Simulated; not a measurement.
**Nb3AlC2: a trial structure relaxed**

Where does Nb3AlC2 go from the start given, ScCo3B2 type (P6/mmm, No. 191)?

Method: DFT PBE, scalar-relativistic, plane waves, PAW.

## Step 1: The starting structure

It takes space group P6/mmm (No. 191, hexagonal). The conventional cell has a = 5.355 Å, b = 5.355 Å, c = 3.261 Å, α = 90.00°, β = 90.00°, γ = 120.00°. Around Al (site symmetry 6/mmm) lie 6 C at 3.09 Å and 12 Nb at 3.13 Å and 2 Al at 3.26 Å. Nb (site symmetry mmm) is surrounded by 4 C at 2.25 Å. 

Structure file:

```xyz
6
Lattice="5.3552 0.0000 0.0000 -2.6776 4.6377 0.0000 0.0000 0.0000 3.2609" Properties=species:S:1:pos:R:3 pbc="T T T"
Al    0.0000    0.0000    0.0000
Nb    2.6776    0.0000    1.6304
Nb    1.3388    2.3189    1.6304
Nb   -1.3388    2.3189    1.6304
C     0.0000    3.0918    0.0000
C     2.6776    1.5459    0.0000
```

## Step 2: Probe: one point at the start

input.yaml

```yaml
crystal:
  lattice:
    - [5.3551939875, 0.0, 0.0]
    - [-2.6775969937, 4.6377340353, 0.0]
    - [0.0, 0.0, 3.2608733806]
  atoms:
    - { symbol: Al, position: [0.0, 0.0, 0.0] }
    - { symbol: Nb, position: [0.5, 0.0, 0.5] }
    - { symbol: Nb, position: [0.5, 0.5, 0.5] }
    - { symbol: Nb, position: [0.0, 0.5, 0.5] }
    - { symbol: C, position: [0.3333333333, 0.6666666667, 0.0] }
    - { symbol: C, position: [0.6666666667, 0.3333333333, 0.0] }
basis:
  ecutwfc: 420
kpoints:
  mp_grid: { grid: [6, 6, 6] }
hamiltonian:
  xc: pbe
scf:
  occupations: { method: gaussian, width: 0.1 }
  lower_state_search: "off"
output:
  forces: true
  stress: true
  eigenvalues: true
```

On the command line:

```console
dft run input.yaml --threads 1 --pin off --max-ram 2560MiB --backend cpu --events-out ev --progress --plain --runs-dir out
```

Output (excerpt; [...] marks lines left out):

```text
[...]
SCF converged after 6 iterations
Free energy (F): -14694.896869 eV
[...]
E sigma→0 (E₀):  -14694.887419 eV
Entropy (-TS):   -0.018900 eV (-3.150 meV/atom)
Fermi energy:    15.850830 eV
[...]
--- Forces (eV/Å), atoms counted from 1 ---
  atom   1  Al     0.00000000     0.00000000     0.00000000
  atom   2  Nb     0.00000000     0.00000000     0.00000000
  atom   3  Nb     0.00000000     0.00000000     0.00000000
  atom   4  Nb     0.00000000     0.00000000     0.00000000
  atom   5  C      0.00000000     0.00000000     0.00000000
  atom   6  C     -0.00000000    -0.00000000     0.00000000
[...]
--- Stress (GPa, compression-positive) ---
       21.772458      -0.000000       0.000000
       -0.000000      21.772458       0.000000
        0.000000       0.000000      -5.365394
  P = ⅓ Tr σ = 12.7265 GPa (127.265 kbar)
--- Band table (eV; the first three rows and the last of 28) ---
[...]
```

Wall time 6.1 s (1 thread of Arm Neoverse V1, shared host); peak memory 0.35 GiB.

The probe gives pressure 12.7 GPa, largest force 0.00 eV/Å, gap on this mesh none (metal). With stress or forces this large, a rough relaxation on a coarse mesh goes ahead of the careful one.

## Step 3: A loose first relaxation

Edit input.yaml of step 2 so:

```diff
@@ -25 +25,6 @@
   eigenvalues: true
+relax:
+  adjacent_minimum: "off"
+  f_tol: 0.04
+  max_steps: 70
+  cell: { stress_tol: 0.4 }
```

On the command line:

```console
dft run input.yaml --threads 1 --pin off --max-ram 2560MiB --backend cpu --events-out ev --progress --plain --runs-dir out
```

Output:

```text
Warning: RAYON_NUM_THREADS=1 ignored (pool sized by the plan → 1); use --threads N
Engine: dft, aarch64-unknown-linux-gnu
Pseudopotentials: kind: paw
Pseudopotential: Al, paw, valence charge 3, recommended cutoff 420 eV (normal), Al.paw
Pseudopotential: Nb, paw, valence charge 13, recommended cutoff 420 eV (normal), Nb.paw
Pseudopotential: C, paw, valence charge 4, recommended cutoff 420 eV (normal), C.paw
Functional definition: PBE
  parameter kappa = 0.804
  parameter beta = 0.06672455060314922
  exchange = pbe_x(kappa = kappa, mu = beta*pi^2/3)
  correlation = pbe_c(beta = beta)
Crystal: 6 atoms, lattice volume = 80.987 Å³
Basis set: ecut = 420 eV, 1577 PW (Γ), exchange–correlation on 72×72×48 points (8 copies of the dense FFT grid, shifted against one another)
Bands: 31, of which v1, the nominal top of the filled ones, is band 25 counted from 1 (24 counted from 0)
Symmetry: 24 space group operations
Space group: P6/mmm (ITA 191), of the structure as read, at distance tolerance 4.3e-5 Å
k-points: 28 of 216
Non-local potential: Al, projectors of the file, l = 0: 2, l = 1: 2, l = 2: 1
Non-local potential: Nb, projectors of the file, l = 0: 3, l = 1: 2, l = 2: 2, l = 3: 1
Non-local potential: C, projectors of the file, l = 0: 2, l = 1: 2, l = 2: 1
PAW form: soft (Blöchl's): semilocal exchange-correlation on the pseudo side does not see the compensation charge
PAW one-centre angular grid: Al, 110 points (default); XC on 64 Gauss nodes
PAW one-centre angular grid: Nb, 590 points (default); XC on 64 Gauss nodes
PAW one-centre angular grid: C, 110 points (default); XC on 64 Gauss nodes
Initial density: superposition of atomic densities (neutral atoms: chi_scale 0, normalization atom), corrected by the library's trained network
Initial wavefunctions: pseudopotential atomic-orbital guess
Functional: x = pbe(κ = 0.804, μ = 0.2195149727645171), c = pbe(β = 0.06672455060314922)
SCF iter   1: F=—  HF=-14694.909248 eV  |F-HF|=—  |Δ(HF+E_count)|=         —  Δρ=8.10e-3  dr2=6.70e-2  ethr=1.77e-3  ⟨swp⟩=5.5  Hψ=3666  notcnv=0
preconditioner: auto → Kerker (q_TF=auto, 2.518 Å⁻¹)  [metal: Δε(μ)=0.029 eV  Ē_g=6.011 eV  σ=0.100 eV  W_gap=0.16  n_scr=26 (ndim 8)  ℏωp=21.0 eV  f_vac=0.000  D(μ)=3.86/eV (n_scr^D=32)]
SCF iter   2: F=—  HF=-14694.900162 eV  |F-HF|=—  |Δ(HF+E_count)|=   9.09e-3  Δρ=4.20e-3  dr2=1.85e-2  ethr=1.34e-4  ⟨swp⟩=1.0  Hψ=1092  notcnv=0
SCF iter   3: F=—  HF=-14694.897112 eV  |F-HF|=—  |Δ(HF+E_count)|=   3.05e-3  Δρ=6.87e-4  dr2=7.87e-4  ethr=3.71e-5  ⟨swp⟩=2.0  Hψ=1117  notcnv=0
SCF iter   4: F=—  HF=-14694.896920 eV  |F-HF|=—  |Δ(HF+E_count)|=   1.93e-4  Δρ=1.39e-4  dr2=2.17e-5  ethr=1.57e-6  ⟨swp⟩=2.0  Hψ=1127  notcnv=0
SCF iter   5: F=—  HF=-14694.896870 eV  |F-HF|=—  |Δ(HF+E_count)|=   5.00e-5  Δρ=3.02e-5  dr2=7.94e-7  ethr=4.33e-8  ⟨swp⟩=2.0  Hψ=1148  notcnv=0
SCF iter   6: F=-14694.896869 eV  HF=-14694.896869 eV  |F-HF|=1.60e-9  |Δ(HF+E_count)|=   2.23e-7  Δρ=5.35e-6  dr2=1.74e-8  ethr=2.00e-10  ⟨swp⟩=7.8  Hψ=3352  notcnv=0
SCF 1 converged in 6 iterations: F = -14694.896869 eV  dr2 = 1.74e-8
relax step   1: F+E_penalty+E_count = -14694.89686930 eV  Δ(F+E_penalty+E_count) = +0.000e0 eV  max|allowed force component| = 1.041e-17 eV/Å  Δτ_max = 0.0000 Å  P = +12.727 GPa  Ω = 80.987 Å³  (6 SCF iters, dr2 threshold 1.00e-7 eV, accepted)
Crystal: 6 atoms, lattice volume = 86.562 Å³
Basis set: ecut = 420 eV, 1715 PW (Γ), exchange–correlation on 72×72×48 points (8 copies of the dense FFT grid, shifted against one another)
Initial density: handed on by an earlier stage of this run
Initial wavefunctions: those handed on with the density
iter 1 solved again at ethr=2.82e-4 eV; its pass at ethr=3.10e-3 eV (dr2=1.41e-1 eV) is discarded
SCF iter   1: F=—  HF=-14695.831125 eV  |F-HF|=—  |Δ(HF+E_count)|=         —  Δρ=1.11e-2  dr2=1.40e-1  ethr=2.82e-4  ⟨swp⟩=1.0  Hψ=5184  notcnv=0
preconditioner: auto → Kerker (q_TF=auto, 2.490 Å⁻¹)  [metal: Δε(μ)=0.097 eV  Ē_g=5.784 eV  σ=0.100 eV  W_gap=0.48  n_scr=26 (ndim 8)  ℏωp=20.4 eV  f_vac=0.000  D(μ)=1.69/eV (n_scr^D=6)]
SCF iter   2: F=—  HF=-14695.807939 eV  |F-HF|=—  |Δ(HF+E_count)|=   2.32e-2  Δρ=6.32e-3  dr2=4.26e-2  ethr=2.81e-4  ⟨swp⟩=1.4  Hψ=895  notcnv=0
SCF iter   3: F=—  HF=-14695.797069 eV  |F-HF|=—  |Δ(HF+E_count)|=   1.09e-2  Δρ=1.66e-3  dr2=3.61e-3  ethr=8.51e-5  ⟨swp⟩=2.0  Hψ=1211  notcnv=0
SCF iter   4: F=—  HF=-14695.796301 eV  |F-HF|=—  |Δ(HF+E_count)|=   7.69e-4  Δρ=4.91e-4  dr2=2.08e-4  ethr=7.22e-6  ⟨swp⟩=2.0  Hψ=1218  notcnv=0
SCF iter   5: F=—  HF=-14695.796218 eV  |F-HF|=—  |Δ(HF+E_count)|=   8.27e-5  Δρ=8.65e-5  dr2=8.98e-6  ethr=4.16e-7  ⟨swp⟩=2.2  Hψ=1253  notcnv=0
SCF iter   6: F=-14695.796216 eV  HF=-14695.796216 eV  |F-HF|=2.94e-7  |Δ(HF+E_count)|=   2.13e-6  Δρ=1.79e-5  dr2=5.05e-7  ethr=1.20e-9  ⟨swp⟩=4.7  Hψ=3802  notcnv=0
SCF 2 converged in 6 iterations: F = -14695.796216 eV  dr2 = 5.05e-7
relax step   2: F+E_penalty+E_count = -14695.79621557 eV  Δ(F+E_penalty+E_count) = -8.993e-1 eV  max|allowed force component| = 8.674e-18 eV/Å  Δτ_max = 0.0000 Å  P = -1.297 GPa  Ω = 86.562 Å³  energy of the carried Pulay correction = -5.092e-3 eV  (6 SCF iters, dr2 threshold 6.00e-7 eV, accepted)
Crystal: 6 atoms, lattice volume = 87.813 Å³
Basis set: ecut = 420 eV, 1691 PW (Γ), exchange–correlation on 72×72×48 points (8 copies of the dense FFT grid, shifted against one another)
iter 1 solved again at ethr=1.54e-4 eV; its pass at ethr=3.10e-3 eV (dr2=7.70e-2 eV) is discarded
SCF iter   1: F=—  HF=-14696.085814 eV  |F-HF|=—  |Δ(HF+E_count)|=         —  Δρ=8.15e-3  dr2=7.72e-2  ethr=1.54e-4  ⟨swp⟩=1.0  Hψ=5369  notcnv=0
preconditioner: auto → Kerker (q_TF=auto, 2.484 Å⁻¹)  [metal: Δε(μ)=0.016 eV  Ē_g=5.715 eV  σ=0.100 eV  W_gap=0.09  n_scr=26 (ndim 8)  ℏωp=20.2 eV  f_vac=0.000  D(μ)=3.56/eV (n_scr^D=32)]
SCF iter   2: F=—  HF=-14696.070836 eV  |F-HF|=—  |Δ(HF+E_count)|=   1.50e-2  Δρ=3.78e-3  dr2=1.40e-2  ethr=1.54e-4  ⟨swp⟩=2.0  Hψ=1179  notcnv=0
SCF iter   3: F=—  HF=-14696.067403 eV  |F-HF|=—  |Δ(HF+E_count)|=   3.43e-3  Δρ=1.47e-3  dr2=2.17e-3  ethr=2.80e-5  ⟨swp⟩=2.2  Hψ=1213  notcnv=0
SCF iter   4: F=—  HF=-14696.066803 eV  |F-HF|=—  |Δ(HF+E_count)|=   6.00e-4  Δρ=2.11e-4  dr2=3.62e-5  ethr=4.34e-6  ⟨swp⟩=2.1  Hψ=1250  notcnv=0
SCF iter   5: F=—  HF=-14696.066846 eV  |F-HF|=—  |Δ(HF+E_count)|=   4.32e-5  Δρ=4.34e-5  dr2=1.57e-6  ethr=7.24e-8  ⟨swp⟩=2.4  Hψ=1456  notcnv=0
SCF iter   6: F=-14696.066846 eV  HF=-14696.066846 eV  |F-HF|=1.14e-8  |Δ(HF+E_count)|=   2.24e-7  Δρ=8.67e-6  dr2=5.27e-8  ethr=1.20e-9  ⟨swp⟩=5.4  Hψ=3375  notcnv=0
SCF 3 converged in 6 iterations: F = -14696.066846 eV  dr2 = 5.27e-8
relax step   3: F+E_penalty+E_count = -14696.06684614 eV  Δ(F+E_penalty+E_count) = -2.706e-1 eV  max|allowed force component| = 1.330e-17 eV/Å  Δτ_max = 0.0000 Å  P = -2.852 GPa  Ω = 87.813 Å³  energy of the carried Pulay correction = -6.371e-3 eV  (6 SCF iters, dr2 threshold 6.00e-7 eV, accepted)
Crystal: 6 atoms, lattice volume = 87.018 Å³
Basis set: ecut = 420 eV, 1703 PW (Γ), exchange–correlation on 72×72×48 points (8 copies of the dense FFT grid, shifted against one another)
iter 1 solved again at ethr=4.21e-6 eV; its pass at ethr=3.10e-3 eV (dr2=2.11e-3 eV) is discarded
SCF iter   1: F=—  HF=-14696.081371 eV  |F-HF|=—  |Δ(HF+E_count)|=         —  Δρ=1.39e-3  dr2=2.15e-3  ethr=4.21e-6  ⟨swp⟩=1.9  Hψ=4826  notcnv=0
preconditioner: auto → Kerker (q_TF=auto, 2.488 Å⁻¹)  [metal: Δε(μ)=0.020 eV  Ē_g=5.729 eV  σ=0.100 eV  W_gap=0.11  n_scr=26 (ndim 8)  ℏωp=20.3 eV  f_vac=0.000  D(μ)=3.74/eV (n_scr^D=32)]
SCF iter   2: F=—  HF=-14696.080988 eV  |F-HF|=—  |Δ(HF+E_count)|=   3.83e-4  Δρ=6.56e-4  dr2=4.91e-4  ethr=4.21e-6  ⟨swp⟩=2.1  Hψ=1122  notcnv=0
SCF iter   3: F=—  HF=-14696.080892 eV  |F-HF|=—  |Δ(HF+E_count)|=   9.54e-5  Δρ=1.21e-4  dr2=1.70e-5  ethr=9.82e-7  ⟨swp⟩=2.0  Hψ=1201  notcnv=0
iter 4 did not close the SCF: its close was put off for the readings that it lacked (scf_convergence_deferred on its scf_iter line)
SCF iter   4: F=-14696.080888 eV  HF=-14696.080888 eV  |F-HF|=9.20e-8  |Δ(HF+E_count)|=   4.08e-6  Δρ=2.23e-5  dr2=3.70e-7  ethr=3.39e-8  ⟨swp⟩=2.1  Hψ=1341  notcnv=0
iter 5 did not close the SCF: its close was put off for the readings that it lacked (scf_convergence_deferred on its scf_iter line)
SCF iter   5: F=-14696.080888 eV  HF=-14696.080888 eV  |F-HF|=2.48e-9  |Δ(HF+E_count)|=   9.19e-9  Δρ=3.94e-6  dr2=1.39e-8  ethr=7.39e-10  ⟨swp⟩=2.2  Hψ=1396  notcnv=0
SCF iter   6: F=-14696.080888 eV  HF=-14696.080888 eV  |F-HF|=3.42e-10  |Δ(HF+E_count)|=  6.69e-10  Δρ=7.33e-7  dr2=7.56e-10  ethr=2.78e-11  ⟨swp⟩=1.6  Hψ=2155  notcnv=0
SCF 4 converged in 6 iterations: F = -14696.080888 eV  dr2 = 7.56e-10
relax step   4: F+E_penalty+E_count = -14696.08088821 eV  Δ(F+E_penalty+E_count) = -1.404e-2 eV  max|allowed force component| = 6.746e-18 eV/Å  Δτ_max = 0.0000 Å  P = -1.262 GPa  Ω = 87.018 Å³  energy of the carried Pulay correction = -5.680e-3 eV  (6 SCF iters, dr2 threshold 6.00e-7 eV, accepted)
Crystal: 6 atoms, lattice volume = 86.510 Å³
Basis set: ecut = 420 eV, 1667 PW (Γ), exchange–correlation on 72×72×48 points (8 copies of the dense FFT grid, shifted against one another)
iter 1 solved again at ethr=3.63e-6 eV; its pass at ethr=3.10e-3 eV (dr2=1.82e-3 eV) is discarded
SCF iter   1: F=—  HF=-14696.083827 eV  |F-HF|=—  |Δ(HF+E_count)|=         —  Δρ=1.08e-3  dr2=1.66e-3  ethr=3.63e-6  ⟨swp⟩=2.4  Hψ=4253  notcnv=0
preconditioner: auto → Kerker (q_TF=auto, 2.490 Å⁻¹)  [metal: Δε(μ)=0.018 eV  Ē_g=5.756 eV  σ=0.100 eV  W_gap=0.10  n_scr=26 (ndim 8)  ℏωp=20.4 eV  f_vac=0.000  D(μ)=3.70/eV (n_scr^D=32)]
SCF iter   2: F=—  HF=-14696.083549 eV  |F-HF|=—  |Δ(HF+E_count)|=   2.78e-4  Δρ=4.33e-4  dr2=3.19e-4  ethr=3.33e-6  ⟨swp⟩=2.0  Hψ=1064  notcnv=0
SCF iter   3: F=—  HF=-14696.083508 eV  |F-HF|=—  |Δ(HF+E_count)|=   4.07e-5  Δρ=7.95e-5  dr2=9.97e-6  ethr=6.38e-7  ⟨swp⟩=2.0  Hψ=1205  notcnv=0
iter 4 did not close the SCF: its close was put off for the readings that it lacked (scf_convergence_deferred on its scf_iter line)
SCF iter   4: F=-14696.083506 eV  HF=-14696.083506 eV  |F-HF|=8.78e-8  |Δ(HF+E_count)|=   1.99e-6  Δρ=1.34e-5  dr2=1.70e-7  ethr=1.99e-8  ⟨swp⟩=2.1  Hψ=1149  notcnv=0
iter 5 did not close the SCF: its close was put off for the readings that it lacked (scf_convergence_deferred on its scf_iter line)
SCF iter   5: F=-14696.083506 eV  HF=-14696.083506 eV  |F-HF|=3.82e-10  |Δ(HF+E_count)|=   2.45e-8  Δρ=2.09e-6  dr2=2.58e-9  ethr=3.39e-10  ⟨swp⟩=2.1  Hψ=1484  notcnv=0
SCF iter   6: F=-14696.083506 eV  HF=-14696.083506 eV  |F-HF|=1.07e-10  |Δ(HF+E_count)|=  7.82e-11  Δρ=4.60e-7  dr2=2.26e-10  ethr=5.15e-12  ⟨swp⟩=1.0  Hψ=2184  notcnv=0
SCF 5 converged in 6 iterations: F = -14696.083506 eV  dr2 = 2.26e-10
relax step   5: F+E_penalty+E_count = -14696.08350632 eV  Δ(F+E_penalty+E_count) = -2.618e-3 eV  max|allowed force component| = 4.433e-18 eV/Å  Δτ_max = 0.0000 Å  P = -0.120 GPa  Ω = 86.510 Å³  energy of the carried Pulay correction = -5.248e-3 eV  (6 SCF iters, dr2 threshold 6.00e-7 eV, accepted)
Basis set: ecut = 420 eV, 1667 PW (Γ), exchange–correlation on 80×80×48 points (8 copies of the dense FFT grid, shifted against one another)
Initial wavefunctions: pseudopotential atomic-orbital guess (no wavefunctions were taken with the density)
iter 1 solved again at ethr=8.07e-8 eV; its pass at ethr=3.10e-3 eV (dr2=4.03e-5 eV) is discarded
SCF iter   1: F=—  HF=-14696.099573 eV  |F-HF|=—  |Δ(HF+E_count)|=         —  Δρ=5.16e-4  dr2=4.73e-5  ethr=8.07e-8  ⟨swp⟩=3.0  Hψ=5711  notcnv=0
preconditioner: auto → Kerker (q_TF=auto, 2.490 Å⁻¹)  [metal: Δε(μ)=0.025 eV  Ē_g=5.750 eV  σ=0.100 eV  W_gap=0.14  n_scr=26 (ndim 8)  ℏωp=20.4 eV  f_vac=0.000  D(μ)=3.70/eV (n_scr^D=32)]
SCF iter   2: F=—  HF=-14696.099636 eV  |F-HF|=—  |Δ(HF+E_count)|=   6.31e-5  Δρ=2.70e-4  dr2=8.94e-6  ethr=8.07e-8  ⟨swp⟩=2.0  Hψ=1187  notcnv=0
SCF iter   3: F=—  HF=-14696.099671 eV  |F-HF|=—  |Δ(HF+E_count)|=   3.47e-5  Δρ=3.73e-5  dr2=2.05e-7  ethr=1.79e-8  ⟨swp⟩=2.0  Hψ=1230  notcnv=0
SCF iter   4: F=—  HF=-14696.099671 eV  |F-HF|=—  |Δ(HF+E_count)|=   1.28e-7  Δρ=1.83e-6  dr2=1.26e-9  ethr=4.10e-10  ⟨swp⟩=2.0  Hψ=1223  notcnv=0
iter 5 did not close the SCF: its close was put off for the readings that it lacked (scf_convergence_deferred on its scf_iter line)
SCF iter   5: F=-14696.099671 eV  HF=-14696.099671 eV  |F-HF|=2.18e-11  |Δ(HF+E_count)|=  7.66e-10  Δρ=3.24e-7  dr2=8.30e-11  ethr=2.51e-12  ⟨swp⟩=2.0  Hψ=1452  notcnv=0
SCF iter   6: F=-14696.099671 eV  HF=-14696.099671 eV  |F-HF|=1.82e-12  |Δ(HF+E_count)|=    0.00e0  Δρ=5.73e-8  dr2=4.19e-12  ethr=1.00e-12  ⟨swp⟩=2.0  Hψ=2150  notcnv=0
SCF 6 converged in 6 iterations: F = -14696.099671 eV  dr2 = 4.19e-12
relax step   6: F+E_penalty+E_count = -14696.09967106 eV  Δ(F+E_penalty+E_count) = -1.616e-2 eV  max|allowed force component| = 3.469e-18 eV/Å  Δτ_max = 0.0000 Å  P = +0.086 GPa  Ω = 86.510 Å³  stress off target by 2.31e-1 GPa  SCF on the basis re-selected at this cell (its energy is not comparable with the rows above)  (6 SCF iters)
basis re-selected at this cell: Δ(F+E_penalty+E_count) = -1.616e-2 eV, ΔP = +0.205 GPa vs the last step (what re-selecting the basis moved, of the pressure what is left beyond the Pulay correction that the steps carried, after the strain that the cell walked since its last selection, with what the two solves' SCF thresholds leave and, on support functions, any second-order correction that the steps lacked; it is no measure of the basis error at this ecutwfc). The dense FFT grid was sized anew with the basis: this SCF ran on 40×40×24 points, the steps before it on 36×36×24, so part of this shift can come from that change (see relax.cell in the input reference). This SCF's stress stands 2.31e-1 GPa from its target on what of the cell is left free (relax.cell.stress_tol is 4.00e-1 GPa) and its largest allowed force component is 3.47e-18 eV/Å (relax.f_tol is 4.00e-2 eV/Å): within both
SCF converged after 6 iterations
Free energy (F): -14696.099671 eV
Harris-Foulkes:  -14696.099671 eV  (|F-HF|=1.82e-12)
Internal energy: -14696.081166 eV  (E = F + TS)
E sigma→0 (E₀):  -14696.090419 eV
Entropy (-TS):   -0.018505 eV (-3.084 meV/atom)
Fermi energy:    14.665015 eV
--- Per-component energies (eV) ---
  E_band       = -273.503235
  E_kinetic    = 1383.110264
  E_local      = -3276.424418  (includes V_loc(G=0)·N_el)
  E_nonlocal   = 419.699530
  E_hartree    = 1162.320692
  E_xc         = -663.072310
  E_vxc        = -787.841751  (∫ρ·V_xc dr)
  E_paw        = -9883.723860  (= ΣΔE_a)
  E_vpaw       = -336.688219  (= ΣTr[D̂ρ^β])
  E_aug_tail   = 0.000037  (compensation charges beyond the density's cutoff)
  E_ewald      = -3837.991102
  E_smearing   = -0.018505  (= −TS)
  E_closure    = 0.000000  (closes the sum)
  Σ components = -14696.099671   (vs F -14696.099671, Δ=0.00e0)
--- Forces (eV/Å), atoms counted from 1 ---
  atom   1  Al     0.00000000     0.00000000     0.00000000
  atom   2  Nb     0.00000000     0.00000000     0.00000000
  atom   3  Nb    -0.00000000     0.00000000     0.00000000
  atom   4  Nb    -0.00000000     0.00000000     0.00000000
  atom   5  C      0.00000000     0.00000000     0.00000000
  atom   6  C     -0.00000000     0.00000000     0.00000000
  max |Σ_I F_I| component: 3.42e-29 eV/Å
--- Stress (GPa, compression-positive) ---
        0.231310      -0.000000       0.000000
       -0.000000       0.231310       0.000000
        0.000000       0.000000      -0.205720
  P = ⅓ Tr σ = 0.0856 GPa (0.856 kbar)
--- Band table (eV; the first three rows and the last of 28) ---
  k-point 0: bands = ["-40.5368", "-40.3822", "-40.3822", "-17.3629", "-16.8733", "-16.8733", "-16.3513", "-16.2974", "-16.1872", "-16.1872", "-16.0740", "-16.0740", "2.2692", "5.3896", "7.5362", "8.9155", "8.9155", "10.0665", "11.3104", "11.8292", "11.8292", "12.4019", "12.4019", "14.5187", "15.4424", "15.4424", "15.8592", "15.8592", "15.9533", "15.9533", "17.1187"]
  k-point 1: bands = ["-40.5208", "-40.3672", "-40.3672", "-17.3268", "-16.8514", "-16.8514", "-16.5347", "-16.3460", "-16.3460", "-16.2842", "-16.0568", "-16.0568", "2.7923", "4.6197", "7.9511", "9.5785", "9.5785", "10.7329", "10.8825", "10.9267", "10.9267", "12.7573", "12.7573", "14.6893", "14.9117", "14.9117", "16.0948", "16.0948", "16.2398", "16.2398", "16.9828"]
  k-point 2: bands = ["-40.4885", "-40.3371", "-40.3371", "-17.2534", "-16.8860", "-16.8075", "-16.8075", "-16.6530", "-16.6530", "-16.2577", "-16.0219", "-16.0219", "3.4987", "4.1151", "8.7798", "9.3432", "9.6615", "9.6615", "11.1420", "11.1420", "12.0981", "13.3450", "13.3450", "14.0302", "14.0302", "14.2366", "15.9071", "16.5508", "16.5508", "16.9485", "17.1556"]
  k-point 27: bands = ["-40.3977", "-40.3977", "-40.3220", "-16.9299", "-16.9299", "-16.8021", "-16.7571", "-16.7571", "-16.6683", "-16.3923", "-16.3923", "-16.1346", "4.0150", "4.0150", "9.1541", "9.6021", "9.6021", "10.5667", "10.7018", "10.7018", "11.9665", "13.5238", "13.5560", "13.5560", "14.6751", "14.9837", "14.9837", "15.9574", "15.9574", "16.8893", "17.5549"]
--- Relaxed structure (5 steps of the walk, 5 accepted, 1 SCFs on fresh bases) ---
  F+E_penalty+E_count = -14696.09967106 eV   max|allowed force component| = 3.469e-18 eV/Å   (the final SCF, on the basis selected at the relaxed cell)
  cell:  # Å, volume = 86.5098 Å³
    - [5.759882883067845, -3.1048965422680183e-11, 0.0]
    - [-2.8799414415070332, 4.988204899575432, 0.0]
    - [0.0, 0.0, 3.010977663505962]
  atoms:
    - { symbol: Al, position: [9.048026546314854e-35, 1.4087590612768766e-34, 0.0] }
    - { symbol: Nb, position: [0.49999999999999994, 4.0389678347315804e-28, 0.49999999999999994] }
    - { symbol: Nb, position: [0.5, 0.49999999999999994, 0.49999999999999994] }
    - { symbol: Nb, position: [-2.7755575615628914e-17, 0.49999999999999994, 0.49999999999999994] }
    - { symbol: C, position: [0.33333333333333326, 0.6666666666666666, 0.0] }
    - { symbol: C, position: [0.6666666666666667, 0.33333333333333326, 0.0] }
```

It took 35 s on 1 thread of Arm Neoverse V1, shared host; peak memory 0.38 GiB.

Relaxation path:

| step | energy from step 1 (eV/cell) | largest force component (eV/Å) | pressure (GPa) | volume (Å³) |
| --- | --- | --- | --- | --- |
| 1 | 0.0000 | 0.0000 | 12.73 | 80.99 |
| 2 | -0.8993 | 0.0000 | -1.30 | 86.56 |
| 3 | -1.1700 | 0.0000 | -2.85 | 87.81 |
| 4 | -1.1840 | 0.0000 | -1.26 | 87.02 |
| 5 | -1.1866 | 0.0000 | -0.12 | 86.51 |
| 6 | -1.2028 | 0.0000 | 0.09 | 86.51 |

Step 1 is the start. Step 6 repeats the geometry before it on a plane-wave basis chosen anew for that cell, so its energy need not be comparable with the rows above.

|  | before | after | change |
| --- | --- | --- | --- |
| a (Å) | 5.355 | 5.760 | +7.6 % |
| b (Å) | 5.355 | 5.760 | +7.6 % |
| c (Å) | 3.261 | 3.011 | -7.7 % |
| volume (Å³/atom) | 13.50 | 14.42 | +6.8 % |
| shortest distance (Å) | 2.247 | 2.243 | -0.2 % |
| space group (0.01 Å) | P6/mmm | P6/mmm | same |

Forces and stress were held to the start's 24 operations: a distortion of lower symmetry was not tested.

(Continued in part 2 of 2.)
